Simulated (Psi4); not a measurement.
# SnH3 (SMILES [SnH3]): UPBE/def2-TZVP (core potential, sweep point 4)

What is the vertical ionisation energy of SnH3 at UPBE/def2-TZVP (core potential, sweep point 4)? 

Program for the calculation: Psi4 1.11.

4 further runs of the same task are left out: 4 set aside as unsound or not needed.

**1. The structure to begin with**

The species is SnH3 (4 atoms), meant as a doublet with charge 0. As SMILES, `[SnH3]`. The shape is that of a PBE0-D4/def2-TZVP optimisation.

Bond lengths: Sn1–H2 1.715 Å, Sn1–H3 1.715 Å, Sn1–H4 1.715 Å. Angles: H2–Sn1–H3 109.6°, H2–Sn1–H4 109.6°, H3–Sn1–H4 109.6°.

**2. A single-point energy at UPBE/def2-TZVP (core potential, sweep point 4)**

The input, h3sn.dat:

```
memory 1.6 GB

molecule m {
  0 2
  Sn     0.280200    -0.211600    -0.271700
  H      1.055200     0.011000     1.241700
  H     -1.125000    -1.172200    -0.064000
  H     -0.154900     1.312500    -0.926300
  units angstrom
  symmetry c1
}

set {
  basis                def2-TZVP
  reference            uks
  puream               true
  scf_type             pk
  dft_radial_points    99
  dft_spherical_points 590
  d_convergence        1e-05
  e_convergence        1e-05
  maxiter              150
}

e_tot, wfn = energy("pbe", return_wfn=True)
print_variables()
```

On the command line:

```console
$ psi4 h3sn.dat h3sn.out -n 1
```

h3sn.out:

```text
[...]
    !!!  WARNING: ECP capability is in beta. Please check occupations closely.  !!!
[...]
  Running in c1 symmetry.
[...]
  Nuclear repulsion =   20.933398960836097
[...]
  Multiplicity = 2
[...]
  Nalpha       = 13
  Nbeta        = 12
[...]
    Number of basis functions: 68
[...]
 WARNING: Atomic UHF is not converging! Try casting from a smaller basis or call Rob at CCMST.
   -------------------------
[...]
   @UKS iter   1:  -215.81989075528779   -9.53770e-01   9.68276e-03 ADIIS/DIIS
[...]
   @UKS iter   6:  -216.02694861569032   -9.08625e-06   3.68072e-06 DIIS
[...]
   @S^2 Observed:                7.512216025E-01
[...]
    Orbital Energies [Eh]
    ---------------------
    Alpha Occupied:
       1A     -4.893528     2A     -3.276794     3A     -3.271713
       4A     -3.271711     5A     -0.939168     6A     -0.939166
       7A     -0.938971     8A     -0.934210     9A     -0.934210
      10A     -0.468526    11A     -0.296377    12A     -0.296374
      13A     -0.188587
    Alpha Virtual:
      14A     -0.014600    15A     -0.002607    16A     -0.002604
      17A      0.074761    18A      0.074764    19A      0.078469
      20A      0.116369    21A      0.128549    22A      0.128550
      23A      0.228588    24A      0.269018    25A      0.269019
[...]
  @UKS Final Energy:  -216.02694861569032
   => Energetics <=
    Nuclear Repulsion Energy =             20.9333989608360973
    One-Electron Energy =                -419.5531736117714559
    Two-Electron Energy =                 201.6694741365822665
    DFT Exchange-Correlation Energy =     -19.0766481013372129
    Empirical Dispersion Energy =           0.0000000000000000
    VV10 Nonlocal Energy =                  0.0000000000000000
    Total Energy =                       -216.0269486156903156
[...]
 Multipole Moments:
 ------------------------------------------------------------------------------------
     Multipole            Electronic (a.u.)      Nuclear  (a.u.)        Total (a.u.)
 ------------------------------------------------------------------------------------
 L = 1.  Multiply by 2.5417464519 to convert [e a0] to [Debye]
 Dipole X            :          1.6680382           -1.6005023            0.0675358
 Dipole Y            :         -1.2311376            1.1810334           -0.0501042
 Dipole Z            :         -1.6701108            1.6023052           -0.0678056
 Magnitude           :                                                    0.1080237
[...]
```

Run time: 6.6 s. Hardware: 1 thread of Intel Xeon Platinum 8488C (Sapphire Rapids), shared host; peak memory 0.66 GiB.

**3. The singlet cation**

The input, job.dat:

```
memory 1600 mb

molecule molecule1 {
  1 1
  Sn     0.280200    -0.211600    -0.271700
  H      1.055200     0.011000     1.241700
  H     -1.125000    -1.172200    -0.064000
  H     -0.154900     1.312500    -0.926300
  symmetry c1
}

set basis def2-TZVP
set puream true
set scf_type pk
set dft_radial_points 99
set dft_spherical_points 590
set d_convergence 1e-05
set e_convergence 1e-05

result = energy("pbe")
```

On the command line:

```console
$ psi4 job.dat job.out -n 1
```

job.out:

```text
[...]
    !!!  WARNING: ECP capability is in beta. Please check occupations closely.  !!!
[...]
  Running in c1 symmetry.
[...]
  Nuclear repulsion =   20.933398960836097
[...]
  Multiplicity = 1
[...]
  Nalpha       = 12
  Nbeta        = 12
[...]
    Number of basis functions: 68
[...]
 WARNING: Atomic UHF is not converging! Try casting from a smaller basis or call Rob at CCMST.
   -------------------------
[...]
   @RKS iter   1:  -215.61167338263277   -7.45552e-01   7.97640e-03 DIIS/ADIIS
[...]
   @RKS iter   6:  -215.72106074946305   -2.72333e-06   1.60730e-06 DIIS
[...]
    Orbital Energies [Eh]
    ---------------------
    Doubly Occupied:
       1A     -5.182835     2A     -3.573830     3A     -3.556904
       4A     -3.556904     5A     -1.232186     6A     -1.228660
       7A     -1.228658     8A     -1.215990     9A     -1.215990
      10A     -0.721095    11A     -0.535322    12A     -0.535311
[...]
  @RKS Final Energy:  -215.72106074946305
   => Energetics <=
    Nuclear Repulsion Energy =             20.9333989608360973
    One-Electron Energy =                -412.6030007356887381
    Two-Electron Energy =                 194.7743536988778317
    DFT Exchange-Correlation Energy =     -18.8258126734882403
    Empirical Dispersion Energy =           0.0000000000000000
    VV10 Nonlocal Energy =                  0.0000000000000000
    Total Energy =                       -215.7210607494630494
[...]
 Multipole Moments:
 ------------------------------------------------------------------------------------
     Multipole            Electronic (a.u.)      Nuclear  (a.u.)        Total (a.u.)
 ------------------------------------------------------------------------------------
 L = 1.  Multiply by 2.5417464519 to convert [e a0] to [Debye]
 Dipole X            :          1.7875506           -1.6005023            0.1870483
 Dipole Y            :         -1.3188778            1.1810334           -0.1378444
 Dipole Z            :         -1.7894542            1.6023052           -0.1871489
 Magnitude           :                                                    0.2983503
[...]
```

Run time: 5.4 s. Hardware: 1 thread of Intel Xeon Platinum 8488C (Sapphire Rapids), shared host; peak memory 0.66 GiB.

**4. Outcome**

At UPBE/def2-TZVP (core potential, sweep point 4):

```
                                          quantity          value
                        doublet SnH3: total energy  -216.02695 Eh
                       doublet SnH3: dipole moment         0.27 D
  doublet SnH3: HOMO energy (highest over α and β)       -5.13 eV
   doublet SnH3: LUMO energy (lowest over α and β)       -3.96 eV
                                doublet SnH3: ⟨S²⟩          0.751
                      singlet cation: total energy  -215.72106 Eh
                       singlet cation: HOMO energy      -14.57 eV
                       singlet cation: LUMO energy      -11.49 eV
                     singlet cation: HOMO–LUMO gap        3.07 eV
vertical ionisation energy (to the singlet cation)       8.324 eV
```

In words: The vertical ionisation energy comes to 8.32 eV (192 kcal/mol). Only the singlet of the ionised species was computed; a triplet could lie lower.
